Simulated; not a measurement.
# As3Ir: one candidate structure, part 2 of 3

Where does As3Ir go from the start given, ReO3 type (Pm-3m, No. 221)?

DFT PBE, scalar-relativistic, plane waves, PAW. The steps go on from the part before.

**3. A loose first relaxation**

input.yaml reads:

```yaml
crystal:
  lattice:
    - [4.4032514189, 0.0, 0.0]
    - [0.0, 4.4032514189, 0.0]
    - [0.0, 0.0, 4.4032514189]
  atoms:
    - { symbol: As, position: [0.5, 0.0, 0.0] }
    - { symbol: As, position: [0.0, 0.5, 0.0] }
    - { symbol: As, position: [0.0, 0.0, 0.5] }
    - { symbol: Ir, position: [0.0, 0.0, 0.0] }
basis:
  ecutwfc: 420
kpoints:
  mp_grid: { grid: [4, 4, 4] }
hamiltonian:
  xc: pbe
scf:
  occupations: { method: gaussian, width: 0.1 }
  lower_state_search: "off"
output:
  forces: true
  stress: true
  eigenvalues: true
relax:
  adjacent_minimum: "off"
  f_tol: 0.04
  max_steps: 70
  cell: { stress_tol: 0.4 }
```

On the command line:

```bash
$ dft run input.yaml --threads 1 --pin off --max-ram 2560MiB --backend cpu --events-out ev --progress --plain --runs-dir out
```

The log of the run:

```text
Warning: RAYON_NUM_THREADS=1 ignored (pool sized by the plan → 1); use --threads N
Engine: dft, aarch64-unknown-linux-gnu
Pseudopotentials: kind: paw
Pseudopotential: As, paw, valence charge 15, recommended cutoff 420 eV (normal), As.paw
Pseudopotential: Ir, paw, valence charge 17, recommended cutoff 420 eV (normal), Ir.paw
Functional definition: PBE
  parameter kappa = 0.804
  parameter beta = 0.06672455060314922
  exchange = pbe_x(kappa = kappa, mu = beta*pi^2/3)
  correlation = pbe_c(beta = beta)
Crystal: 4 atoms, lattice volume = 85.373 Å³
Basis set: ecut = 420 eV, 1743 PW (Γ), exchange–correlation on 60×60×60 points (8 copies of the dense FFT grid, shifted against one another)
Bands: 38, of which v1, the nominal top of the filled ones, is band 31 counted from 1 (30 counted from 0)
Symmetry: 48 space group operations
Space group: Pm-3m (ITA 221), of the structure as read, at distance tolerance 4.4e-5 Å
k-points: 10 of 64
Non-local potential: As, projectors of the file, l = 0: 2, l = 1: 2, l = 2: 3, l = 3: 1
Non-local potential: Ir, projectors of the file, l = 0: 3, l = 1: 2, l = 2: 2, l = 3: 1
PAW form: soft (Blöchl's): semilocal exchange-correlation on the pseudo side does not see the compensation charge
PAW one-centre angular grid: As, 590 points (default); XC on 64 Gauss nodes
PAW one-centre angular grid: Ir, 590 points (default); XC on 64 Gauss nodes
Initial density: superposition of atomic densities (neutral atoms: chi_scale 0, normalization atom), corrected by the library's trained network
Initial wavefunctions: pseudopotential atomic-orbital guess
Functional: x = pbe(κ = 0.804, μ = 0.2195149727645171), c = pbe(β = 0.06672455060314922)
SCF iter   1: F=—  HF=-26497.013742 eV  |F-HF|=—  |Δ(HF+E_count)|=         —  Δρ=1.14e-2  dr2=1.94e-1  ethr=1.77e-3  ⟨swp⟩=6.4  Hψ=1452  notcnv=0
preconditioner: auto → Resta (q_TF=auto, 2.587 Å⁻¹)  ε∞=5.1  [insulator: Δε(μ)=0.306 eV  Ē_g=9.782 eV  σ=0.100 eV  W_gap=0.67  n_scr=26 (ndim 8)  ℏωp=19.7 eV  f_vac=0.122  D(μ)=0.48/eV (n_scr^D=0)  ε∞_Penn≈5.1]
SCF iter   2: F=—  HF=-26496.977186 eV  |F-HF|=—  |Δ(HF+E_count)|=   3.66e-2  Δρ=4.18e-3  dr2=1.22e-2  ethr=3.13e-4  ⟨swp⟩=2.0  Hψ=587  notcnv=0  defer=13
SCF iter   3: F=—  HF=-26496.976232 eV  |F-HF|=—  |Δ(HF+E_count)|=   9.54e-4  Δρ=2.25e-3  dr2=4.00e-3  ethr=1.98e-5  ⟨swp⟩=2.0  Hψ=443  notcnv=0  defer=13
SCF iter   4: F=—  HF=-26496.976771 eV  |F-HF|=—  |Δ(HF+E_count)|=   5.39e-4  Δρ=4.43e-4  dr2=3.02e-4  ethr=6.46e-6  ⟨swp⟩=2.0  Hψ=483  notcnv=0  defer=13
SCF iter   5: F=—  HF=-26496.976895 eV  |F-HF|=—  |Δ(HF+E_count)|=   1.24e-4  Δρ=1.69e-4  dr2=6.85e-5  ethr=4.87e-7  ⟨swp⟩=2.1  Hψ=632  notcnv=0  defer=13
SCF iter   6: F=—  HF=-26496.976932 eV  |F-HF|=—  |Δ(HF+E_count)|=   3.75e-5  Δρ=6.84e-5  dr2=7.33e-6  ethr=1.11e-7  ⟨swp⟩=2.0  Hψ=634  notcnv=0  defer=13
SCF iter   7: F=—  HF=-26496.976946 eV  |F-HF|=—  |Δ(HF+E_count)|=   1.36e-5  Δρ=3.18e-5  dr2=1.28e-6  ethr=1.18e-8  ⟨swp⟩=2.1  Hψ=485  notcnv=0  defer=13
SCF iter   8: F=-26496.976947 eV  HF=-26496.976947 eV  |F-HF|=6.21e-8  |Δ(HF+E_count)|=   1.08e-6  Δρ=5.52e-6  dr2=4.26e-8  ethr=1.61e-10  ⟨swp⟩=8.4  Hψ=1584  notcnv=0
SCF 1 converged in 8 iterations: F = -26496.976947 eV  dr2 = 4.26e-8
relax step   1: F+E_penalty+E_count = -26496.97694677 eV  Δ(F+E_penalty+E_count) = +0.000e0 eV  max|allowed force component| = 2.794e-30 eV/Å  Δτ_max = 0.0000 Å  P = +43.586 GPa  Ω = 85.373 Å³  (8 SCF iters, dr2 threshold 1.00e-7 eV, accepted)
Crystal: 4 atoms, lattice volume = 98.477 Å³
Basis set: ecut = 420 eV, 1935 PW (Γ), exchange–correlation on 60×60×60 points (8 copies of the dense FFT grid, shifted against one another)
Initial density: handed on by an earlier stage of this run
Initial wavefunctions: those handed on with the density
iter 1 solved again at ethr=3.77e-4 eV; its pass at ethr=3.10e-3 eV (dr2=2.34e-1 eV) is discarded
SCF iter   1: F=—  HF=-26499.336966 eV  |F-HF|=—  |Δ(HF+E_count)|=         —  Δρ=9.71e-3  dr2=2.32e-1  ethr=3.77e-4  ⟨swp⟩=1.1  Hψ=2085  notcnv=0
preconditioner: auto → LDOS  [insulator: Δε(μ)=0.349 eV  Ē_g=8.754 eV  σ=0.100 eV  W_gap=0.62  n_scr=26 (ndim 8)  ℏωp=18.3 eV  f_vac=0.138  D(μ)=1.16/eV (n_scr^D=6)  ε∞_Penn≈5.4  β→1.0]
SCF iter   2: F=—  HF=-26499.307824 eV  |F-HF|=—  |Δ(HF+E_count)|=   2.91e-2  Δρ=5.92e-3  dr2=5.01e-2  ethr=3.74e-4  ⟨swp⟩=2.2  Hψ=550  notcnv=0
preconditioner: auto → Resta (q_TF=auto, 2.526 Å⁻¹)  ε∞=5.3  [insulator: Δε(μ)=0.181 eV  Ē_g=8.859 eV  σ=0.100 eV  W_gap=0.64  n_scr=26 (ndim 8)  ℏωp=18.3 eV  f_vac=0.138  D(μ)=0.55/eV (n_scr^D=0)  ε∞_Penn≈5.3  β→0.5]
SCF iter   3: F=—  HF=-26499.299432 eV  |F-HF|=—  |Δ(HF+E_count)|=   8.39e-3  Δρ=1.01e-3  dr2=1.29e-3  ethr=8.08e-5  ⟨swp⟩=2.2  Hψ=592  notcnv=0
SCF iter   4: F=—  HF=-26499.299357 eV  |F-HF|=—  |Δ(HF+E_count)|=   7.46e-5  Δρ=4.56e-4  dr2=3.58e-4  ethr=2.08e-6  ⟨swp⟩=2.0  Hψ=656  notcnv=0
SCF iter   5: F=—  HF=-26499.299281 eV  |F-HF|=—  |Δ(HF+E_count)|=   7.68e-5  Δρ=1.96e-4  dr2=3.04e-5  ethr=5.77e-7  ⟨swp⟩=2.0  Hψ=635  notcnv=0
SCF iter   6: F=—  HF=-26499.299287 eV  |F-HF|=—  |Δ(HF+E_count)|=   5.88e-6  Δρ=9.18e-5  dr2=1.17e-5  ethr=4.91e-8  ⟨swp⟩=2.0  Hψ=654  notcnv=0
SCF iter   7: F=—  HF=-26499.299284 eV  |F-HF|=—  |Δ(HF+E_count)|=   2.47e-6  Δρ=1.61e-5  dr2=6.09e-7  ethr=1.89e-8  ⟨swp⟩=2.0  Hψ=635  notcnv=0
SCF iter   8: F=-26499.299285 eV  HF=-26499.299285 eV  |F-HF|=1.32e-7  |Δ(HF+E_count)|=   6.39e-7  Δρ=7.66e-6  dr2=8.70e-8  ethr=6.45e-10  ⟨swp⟩=8.1  Hψ=1644  notcnv=0
SCF 2 converged in 8 iterations: F = -26499.299285 eV  dr2 = 8.70e-8
relax step   2: F+E_penalty+E_count = -26499.29928489 eV  Δ(F+E_penalty+E_count) = -2.322e0 eV  max|allowed force component| = 3.172e-30 eV/Å  Δτ_max = 0.0000 Å  P = +16.333 GPa  Ω = 98.477 Å³  energy of the carried Pulay correction = -3.123e-3 eV  (8 SCF iters, dr2 threshold 4.00e-7 eV, accepted)
Crystal: 4 atoms, lattice volume = 108.423 Å³
Basis set: ecut = 420 eV, 2103 PW (Γ), exchange–correlation on 60×60×60 points (8 copies of the dense FFT grid, shifted against one another)
iter 1 solved again at ethr=1.16e-4 eV; its pass at ethr=3.10e-3 eV (dr2=7.17e-2 eV) is discarded
SCF iter   1: F=—  HF=-26499.936571 eV  |F-HF|=—  |Δ(HF+E_count)|=         —  Δρ=5.10e-3  dr2=7.12e-2  ethr=1.16e-4  ⟨swp⟩=1.3  Hψ=1992  notcnv=0
preconditioner: auto → LDOS  [insulator: Δε(μ)=0.109 eV  Ē_g=8.246 eV  σ=0.100 eV  W_gap=0.52  n_scr=26 (ndim 8)  ℏωp=17.5 eV  f_vac=0.162  D(μ)=1.76/eV (n_scr^D=6)  ε∞_Penn≈5.5  β→1.0]
SCF iter   2: F=—  HF=-26499.928031 eV  |F-HF|=—  |Δ(HF+E_count)|=   8.54e-3  Δρ=1.68e-3  dr2=4.34e-3  ethr=1.15e-4  ⟨swp⟩=2.3  Hψ=547  notcnv=0
SCF iter   3: F=—  HF=-26499.927239 eV  |F-HF|=—  |Δ(HF+E_count)|=   7.92e-4  Δρ=2.45e-4  dr2=7.12e-5  ethr=7.00e-6  ⟨swp⟩=2.0  Hψ=649  notcnv=0
SCF iter   4: F=—  HF=-26499.927031 eV  |F-HF|=—  |Δ(HF+E_count)|=   2.08e-4  Δρ=9.74e-5  dr2=6.91e-6  ethr=1.15e-7  ⟨swp⟩=2.8  Hψ=831  notcnv=0
SCF iter   5: F=—  HF=-26499.927182 eV  |F-HF|=—  |Δ(HF+E_count)|=   1.51e-4  Δρ=2.39e-5  dr2=6.29e-7  ethr=1.11e-8  ⟨swp⟩=2.0  Hψ=659  notcnv=0
SCF iter   6: F=-26499.927183 eV  HF=-26499.927183 eV  |F-HF|=3.73e-8  |Δ(HF+E_count)|=   5.43e-7  Δρ=4.21e-6  dr2=1.36e-8  ethr=6.45e-10  ⟨swp⟩=6.4  Hψ=1640  notcnv=0
SCF 3 converged in 6 iterations: F = -26499.927183 eV  dr2 = 1.36e-8
relax step   3: F+E_penalty+E_count = -26499.92718304 eV  Δ(F+E_penalty+E_count) = -6.279e-1 eV  max|allowed force component| = 2.194e-30 eV/Å  Δτ_max = 0.0000 Å  P = +4.990 GPa  Ω = 108.423 Å³  energy of the carried Pulay correction = -5.214e-3 eV  (6 SCF iters, dr2 threshold 4.00e-7 eV, accepted)
Crystal: 4 atoms, lattice volume = 115.140 Å³
Basis set: ecut = 420 eV, 2301 PW (Γ), exchange–correlation on 60×60×60 points (8 copies of the dense FFT grid, shifted against one another)
iter 1 solved again at ethr=1.88e-5 eV; its pass at ethr=3.10e-3 eV (dr2=1.16e-2 eV) is discarded
SCF iter   1: F=—  HF=-26500.030753 eV  |F-HF|=—  |Δ(HF+E_count)|=         —  Δρ=3.54e-3  dr2=1.15e-2  ethr=1.88e-5  ⟨swp⟩=2.0  Hψ=2094  notcnv=0
preconditioner: auto → LDOS  [metal: Δε(μ)=0.072 eV  Ē_g=7.935 eV  σ=0.100 eV  W_gap=0.39  n_scr=26 (ndim 8)  ℏωp=17.0 eV  f_vac=0.175  D(μ)=5.91/eV (n_scr^D=56)  β→1.0]
SCF iter   2: F=—  HF=-26500.030445 eV  |F-HF|=—  |Δ(HF+E_count)|=   3.08e-4  Δρ=9.72e-4  dr2=2.40e-3  ethr=1.85e-5  ⟨swp⟩=2.1  Hψ=649  notcnv=0
SCF iter   3: F=—  HF=-26500.030298 eV  |F-HF|=—  |Δ(HF+E_count)|=   1.48e-4  Δρ=3.34e-4  dr2=2.52e-4  ethr=3.87e-6  ⟨swp⟩=2.2  Hψ=616  notcnv=0
SCF iter   4: F=—  HF=-26500.030459 eV  |F-HF|=—  |Δ(HF+E_count)|=   1.61e-4  Δρ=2.40e-4  dr2=1.45e-4  ethr=4.06e-7  ⟨swp⟩=2.0  Hψ=651  notcnv=0
SCF iter   5: F=—  HF=-26500.030433 eV  |F-HF|=—  |Δ(HF+E_count)|=   2.58e-5  Δρ=7.55e-5  dr2=1.43e-5  ethr=2.34e-7  ⟨swp⟩=2.1  Hψ=642  notcnv=0
SCF iter   6: F=-26500.030431 eV  HF=-26500.030432 eV  |F-HF|=6.50e-8  |Δ(HF+E_count)|=   1.53e-6  Δρ=1.26e-5  dr2=2.92e-7  ethr=6.45e-10  ⟨swp⟩=5.7  Hψ=2087  notcnv=0
SCF 4 converged in 6 iterations: F = -26500.030431 eV  dr2 = 2.92e-7
relax step   4: F+E_penalty+E_count = -26500.03043150 eV  Δ(F+E_penalty+E_count) = -1.032e-1 eV  max|allowed force component| = 1.565e-29 eV/Å  Δτ_max = 0.0000 Å  P = +0.298 GPa  Ω = 115.140 Å³  energy of the carried Pulay correction = -6.510e-3 eV  (6 SCF iters, dr2 threshold 4.00e-7 eV, accepted)
Basis set: ecut = 420 eV, 2301 PW (Γ), exchange–correlation on 72×72×72 points (8 copies of the dense FFT grid, shifted against one another)
Initial wavefunctions: pseudopotential atomic-orbital guess (no wavefunctions were taken with the density)
iter 1 solved again at ethr=3.47e-7 eV; its pass at ethr=3.10e-3 eV (dr2=2.15e-4 eV) is discarded
SCF iter   1: F=—  HF=-26500.058822 eV  |F-HF|=—  |Δ(HF+E_count)|=         —  Δρ=9.03e-4  dr2=1.28e-4  ethr=3.47e-7  ⟨swp⟩=3.2  Hψ=2290  notcnv=0
preconditioner: auto → LDOS  [metal: Δε(μ)=0.072 eV  Ē_g=7.946 eV  σ=0.100 eV  W_gap=0.39  n_scr=26 (ndim 8)  ℏωp=17.0 eV  f_vac=0.173  D(μ)=6.05/eV (n_scr^D=56)  β→1.0]
SCF iter   2: F=—  HF=-26500.061758 eV  |F-HF|=—  |Δ(HF+E_count)|=   2.94e-3  Δρ=1.61e-4  dr2=2.15e-5  ethr=2.06e-7  ⟨swp⟩=2.0  Hψ=694  notcnv=0
SCF iter   3: F=—  HF=-26500.061694 eV  |F-HF|=—  |Δ(HF+E_count)|=   6.36e-5  Δρ=5.54e-5  dr2=4.35e-7  ethr=3.48e-8  ⟨swp⟩=2.0  Hψ=694  notcnv=0
SCF iter   4: F=—  HF=-26500.061711 eV  |F-HF|=—  |Δ(HF+E_count)|=   1.69e-5  Δρ=1.59e-5  dr2=3.03e-7  ethr=7.01e-10  ⟨swp⟩=2.0  Hψ=655  notcnv=0
SCF iter   5: F=—  HF=-26500.061711 eV  |F-HF|=—  |Δ(HF+E_count)|=   3.34e-7  Δρ=6.07e-6  dr2=8.62e-8  ethr=4.89e-10  ⟨swp⟩=2.0  Hψ=396  notcnv=0
SCF iter   6: F=—  HF=-26500.061711 eV  |F-HF|=—  |Δ(HF+E_count)|=   2.79e-9  Δρ=2.17e-6  dr2=1.08e-8  ethr=1.39e-10  ⟨swp⟩=1.9  Hψ=395  notcnv=0
SCF iter   7: F=-26500.061711 eV  HF=-26500.061711 eV  |F-HF|=1.09e-11  |Δ(HF+E_count)|=  5.68e-10  Δρ=2.26e-7  dr2=1.23e-10  ethr=4.13e-12  ⟨swp⟩=4.1  Hψ=1183  notcnv=0
SCF 5 converged in 7 iterations: F = -26500.061711 eV  dr2 = 1.23e-10
relax step   5: F+E_penalty+E_count = -26500.06171145 eV  Δ(F+E_penalty+E_count) = -3.128e-2 eV  max|allowed force component| = 5.316e-30 eV/Å  Δτ_max = 0.0000 Å  P = +0.867 GPa  Ω = 115.140 Å³  stress off target by 8.67e-1 GPa  SCF on the basis re-selected at this cell (its energy is not comparable with the rows above)  (7 SCF iters)
basis re-selected at this cell: Δ(F+E_penalty+E_count) = -3.128e-2 eV, ΔP = +0.569 GPa vs the last step (what re-selecting the basis moved, of the pressure what is left beyond the Pulay correction that the steps carried, after the strain that the cell walked since its last selection, with what the two solves' SCF thresholds leave and, on support functions, any second-order correction that the steps lacked; it is no measure of the basis error at this ecutwfc). The dense FFT grid was sized anew with the basis: this SCF ran on 36×36×36 points, the steps before it on 30×30×30, so part of this shift can come from that change (see relax.cell in the input reference). This SCF's stress stands 8.67e-1 GPa from its target on what of the cell is left free (relax.cell.stress_tol is 4.00e-1 GPa) and its largest allowed force component is 5.32e-30 eV/Å (relax.f_tol is 4.00e-2 eV/Å): not within both, so this SCF does not close the relaxation
Crystal: 4 atoms, lattice volume = 116.735 Å³
iter 1 solved again at ethr=1.28e-6 eV; its pass at ethr=3.10e-3 eV (dr2=7.96e-4 eV) is discarded
SCF iter   1: F=—  HF=-26500.066205 eV  |F-HF|=—  |Δ(HF+E_count)|=         —  Δρ=1.07e-3  dr2=5.86e-4  ethr=1.28e-6  ⟨swp⟩=1.9  Hψ=1666  notcnv=0
preconditioner: auto → LDOS  [metal: Δε(μ)=0.042 eV  Ē_g=7.867 eV  σ=0.100 eV  W_gap=0.23  n_scr=26 (ndim 8)  ℏωp=16.8 eV  f_vac=0.179  D(μ)=7.17/eV (n_scr^D=80)  β→1.0]
SCF iter   2: F=—  HF=-26500.066185 eV  |F-HF|=—  |Δ(HF+E_count)|=   1.99e-5  Δρ=2.11e-4  dr2=1.11e-4  ethr=9.45e-7  ⟨swp⟩=1.0  Hψ=380  notcnv=0
SCF iter   3: F=—  HF=-26500.066173 eV  |F-HF|=—  |Δ(HF+E_count)|=   1.24e-5  Δρ=1.04e-4  dr2=2.75e-5  ethr=1.79e-7  ⟨swp⟩=1.0  Hψ=380  notcnv=0
SCF iter   4: F=—  HF=-26500.066172 eV  |F-HF|=—  |Δ(HF+E_count)|=   2.22e-7  Δρ=4.44e-5  dr2=5.15e-6  ethr=4.43e-8  ⟨swp⟩=2.0  Hψ=618  notcnv=0
SCF iter   5: F=-26500.066169 eV  HF=-26500.066169 eV  |F-HF|=2.19e-8  |Δ(HF+E_count)|=   3.04e-6  Δρ=1.10e-5  dr2=3.07e-7  ethr=6.45e-10  ⟨swp⟩=3.4  Hψ=1526  notcnv=0
SCF 6 converged in 5 iterations: F = -26500.066169 eV  dr2 = 3.07e-7
relax step   6: F+E_penalty+E_count = -26500.06616930 eV  Δ(F+E_penalty+E_count) = -4.458e-3 eV  max|allowed force component| = 1.714e-29 eV/Å  Δτ_max = 0.0000 Å  P = +0.092 GPa  Ω = 116.735 Å³  energy of the carried Pulay correction = -2.462e-4 eV  (5 SCF iters, dr2 threshold 4.00e-7 eV, accepted)
iter 1 solved again at ethr=1.28e-7 eV; its pass at ethr=3.10e-3 eV (dr2=7.93e-5 eV) is discarded
SCF iter   1: F=—  HF=-26500.066220 eV  |F-HF|=—  |Δ(HF+E_count)|=         —  Δρ=6.25e-5  dr2=4.21e-7  ethr=1.28e-7  ⟨swp⟩=3.5  Hψ=2329  notcnv=0
preconditioner: auto → LDOS  [metal: Δε(μ)=0.043 eV  Ē_g=7.869 eV  σ=0.100 eV  W_gap=0.24  n_scr=26 (ndim 8)  ℏωp=16.8 eV  f_vac=0.179  D(μ)=7.16/eV (n_scr^D=80)  β→1.0]
SCF iter   2: F=—  HF=-26500.066411 eV  |F-HF|=—  |Δ(HF+E_count)|=   1.92e-4  Δρ=7.68e-6  dr2=1.48e-7  ethr=6.80e-10  ⟨swp⟩=2.5  Hψ=700  notcnv=0
SCF iter   3: F=—  HF=-26500.066411 eV  |F-HF|=—  |Δ(HF+E_count)|=   2.67e-7  Δρ=4.65e-6  dr2=6.02e-8  ethr=2.38e-10  ⟨swp⟩=2.0  Hψ=640  notcnv=0
SCF iter   4: F=—  HF=-26500.066411 eV  |F-HF|=—  |Δ(HF+E_count)|=   4.56e-8  Δρ=3.70e-6  dr2=2.17e-8  ethr=9.71e-11  ⟨swp⟩=2.0  Hψ=636  notcnv=0
SCF iter   5: F=-26500.066411 eV  HF=-26500.066411 eV  |F-HF|=7.11e-9  |Δ(HF+E_count)|=   2.60e-7  Δρ=8.12e-7  dr2=1.49e-9  ethr=4.13e-12  ⟨swp⟩=3.3  Hψ=1449  notcnv=0
SCF 7 converged in 5 iterations: F = -26500.066411 eV  dr2 = 1.49e-9
relax step   7: F+E_penalty+E_count = -26500.06641128 eV  Δ(F+E_penalty+E_count) = -2.420e-4 eV  max|allowed force component| = 1.187e-29 eV/Å  Δτ_max = 0.0000 Å  P = +0.087 GPa  Ω = 116.735 Å³  stress off target by 8.68e-2 GPa  SCF on the basis re-selected at this cell (its energy is not comparable with the rows above)  (5 SCF iters)
basis re-selected at this cell: Δ(F+E_penalty+E_count) = -2.420e-4 eV, ΔP = -0.005 GPa vs the last step (what re-selecting the basis moved, of the pressure what is left beyond the Pulay correction that the steps carried, after the strain that the cell walked since its last selection, with what the two solves' SCF thresholds leave and, on support functions, any second-order correction that the steps lacked; it is no measure of the basis error at this ecutwfc). This SCF's stress stands 8.68e-2 GPa from its target on what of the cell is left free (relax.cell.stress_tol is 4.00e-1 GPa) and its largest allowed force component is 1.19e-29 eV/Å (relax.f_tol is 4.00e-2 eV/Å): within both
SCF converged after 5 iterations
Free energy (F): -26500.066411 eV
Harris-Foulkes:  -26500.066411 eV  (|F-HF|=7.11e-9)
Internal energy: -26500.030624 eV  (E = F + TS)
E sigma→0 (E₀):  -26500.048518 eV
Entropy (-TS):   -0.035787 eV (-8.947 meV/atom)
Fermi energy:    7.216085 eV
--- Per-component energies (eV) ---
  E_band       = -1237.120611
  E_kinetic    = 927.937852
  E_local      = -9551.810687  (includes V_loc(G=0)·N_el)
  E_nonlocal   = -1938.152062
  E_hartree    = 4695.581130
  E_xc         = -501.051854
  E_vxc        = -531.430904  (∫ρ·V_xc dr)
  E_paw        = -14728.426159  (= ΣΔE_a)
  E_vpaw       = 465.171246  (= ΣTr[D̂ρ^β])
  E_aug_tail   = 0.000076  (compensation charges beyond the density's cutoff)
  E_ewald      = -5404.108921
  E_smearing   = -0.035787  (= −TS)
  E_closure    = -0.000000  (closes the sum)
  Σ components = -26500.066411   (vs F -26500.066411, Δ=0.00e0)
--- Forces (eV/Å), atoms counted from 1 ---
  atom   1  As    -0.00000000     0.00000000     0.00000000
  atom   2  As    -0.00000000     0.00000000     0.00000000
  atom   3  As     0.00000000     0.00000000     0.00000000
  atom   4  Ir    -0.00000000    -0.00000000    -0.00000000
  max |Σ_I F_I| component: 1.99e-29 eV/Å
--- Stress (GPa, compression-positive) ---
        0.086799       0.000000       0.000000
        0.000000       0.086799      -0.000000
        0.000000      -0.000000       0.086799
  P = ⅓ Tr σ = 0.0868 GPa (0.868 kbar)
--- Band table (eV; the first three rows and the last of 10) ---
  k-point 0: bands = ["-85.0815", "-42.0588", "-42.0588", "-42.0588", "-28.9397", "-28.9397", "-28.9390", "-28.9390", "-28.9390", "-28.9345", "-28.9092", "-28.9063", "-28.9063", "-28.9005", "-28.9005", "-28.9005", "-28.8887", "-28.8887", "-28.8887", "-5.4760", "-3.3455", "-3.3455", "3.5706", "3.5706", "3.5706", "4.1877", "4.1877", "4.1877", "6.2807", "6.2807", "7.3020", "7.3020", "7.3020", "8.2855", "8.2855", "8.2855", "9.0371", "12.5963"]
  k-point 1: bands = ["-85.0815", "-42.0606", "-42.0588", "-42.0588", "-28.9396", "-28.9390", "-28.9390", "-28.9390", "-28.9390", "-28.9351", "-28.9084", "-28.9063", "-28.9018", "-28.9005", "-28.8986", "-28.8986", "-28.8902", "-28.8902", "-28.8887", "-5.2243", "-3.3855", "-3.3271", "2.3164", "3.4550", "3.4550", "4.1529", "4.1529", "4.1951", "6.0664", "6.2915", "6.9217", "7.6223", "7.6223", "8.0781", "8.2804", "8.2804", "10.7525", "13.5202"]
  k-point 2: bands = ["-85.0815", "-42.0624", "-42.0589", "-42.0589", "-28.9396", "-28.9390", "-28.9390", "-28.9390", "-28.9379", "-28.9362", "-28.9082", "-28.9063", "-28.9005", "-28.8965", "-28.8946", "-28.8946", "-28.8940", "-28.8940", "-28.8887", "-4.9083", "-3.4714", "-3.3084", "1.4029", "3.3377", "3.3377", "4.1413", "4.1413", "4.2025", "5.6875", "6.3215", "6.5808", "7.9588", "7.9588", "8.0411", "8.2378", "8.2378", "13.2796", "13.5049"]
  k-point 9: bands = ["-85.0815", "-42.0626", "-42.0626", "-42.0626", "-28.9408", "-28.9381", "-28.9381", "-28.9381", "-28.9381", "-28.9381", "-28.8966", "-28.8966", "-28.8966", "-28.8946", "-28.8946", "-28.8946", "-28.8930", "-28.8930", "-28.8930", "-3.2810", "-3.2810", "-3.2810", "0.0037", "1.7985", "1.7985", "2.3413", "2.3413", "2.3413", "7.2653", "7.2653", "7.2653", "9.2847", "9.2847", "9.2847", "10.7841", "13.9771", "13.9771", "13.9771"]
--- Relaxed structure (5 steps of the walk, 5 accepted, 2 SCFs on fresh bases) ---
  F+E_penalty+E_count = -26500.06641128 eV   max|allowed force component| = 1.187e-29 eV/Å   (the final SCF, on the basis selected at the relaxed cell)
  cell:  # Å, volume = 116.7348 Å³
    - [4.887274486591328, -4.68442335431687e-33, -8.345696425678021e-34]
    - [-4.68442335431687e-33, 4.887274486591328, 1.2839532962581572e-34]
    - [-3.209883240645393e-34, 1.2839532962581572e-34, 4.887274486591328]
  atoms:
    - { symbol: As, position: [0.49999999999999994, -5.161236994276204e-38, 1.4237895155102562e-38] }
    - { symbol: As, position: [-7.830842335995448e-38, 0.49999999999999994, 1.4237895155102562e-38] }
    - { symbol: As, position: [-4.983263304400291e-38, 2.900971137851118e-37, 0.49999999999999994] }
    - { symbol: Ir, position: [-1.637357942703172e-37, -8.89868447038526e-39, -4.021529366771898e-87] }
```

It took 17 s on 1 thread of Arm Neoverse V2, shared host; peak memory 0.38 GiB.

Step by step:

| step | E - E(step 1) (eV/cell) | largest force component (eV/Å) | pressure (GPa) | volume (Å³) |
| --- | --- | --- | --- | --- |
| 1 | 0.0000 | 0.0000 | 43.59 | 85.37 |
| 2 | -2.3223 | 0.0000 | 16.33 | 98.48 |
| 3 | -2.9502 | 0.0000 | 4.99 | 108.42 |
| 4 | -3.0535 | 0.0000 | 0.30 | 115.14 |
| 5 | -3.0848 | 0.0000 | 0.87 | 115.14 |
| 6 | -3.0892 | 0.0000 | 0.09 | 116.73 |
| 7 | -3.0895 | 0.0000 | 0.09 | 116.73 |

Step 1 is the start. Steps 5, 7 each repeat the geometry before them on a plane-wave basis chosen anew, so the energy can jump there without any move.

|  | before | after | change |
| --- | --- | --- | --- |
| a (Å) | 4.403 | 4.887 | +11.0 % |
| b (Å) | 4.403 | 4.887 | +11.0 % |
| c (Å) | 4.403 | 4.887 | +11.0 % |
| volume (Å³/atom) | 21.34 | 29.18 | +36.7 % |
| shortest distance (Å) | 2.202 | 2.444 | +11.0 % |
| space group (0.01 Å) | Pm-3m | Pm-3m | same |

The run keeps the 48 symmetry operations of the start, so it could not have lowered the symmetry.

(Part 2 of 3 ends here.)
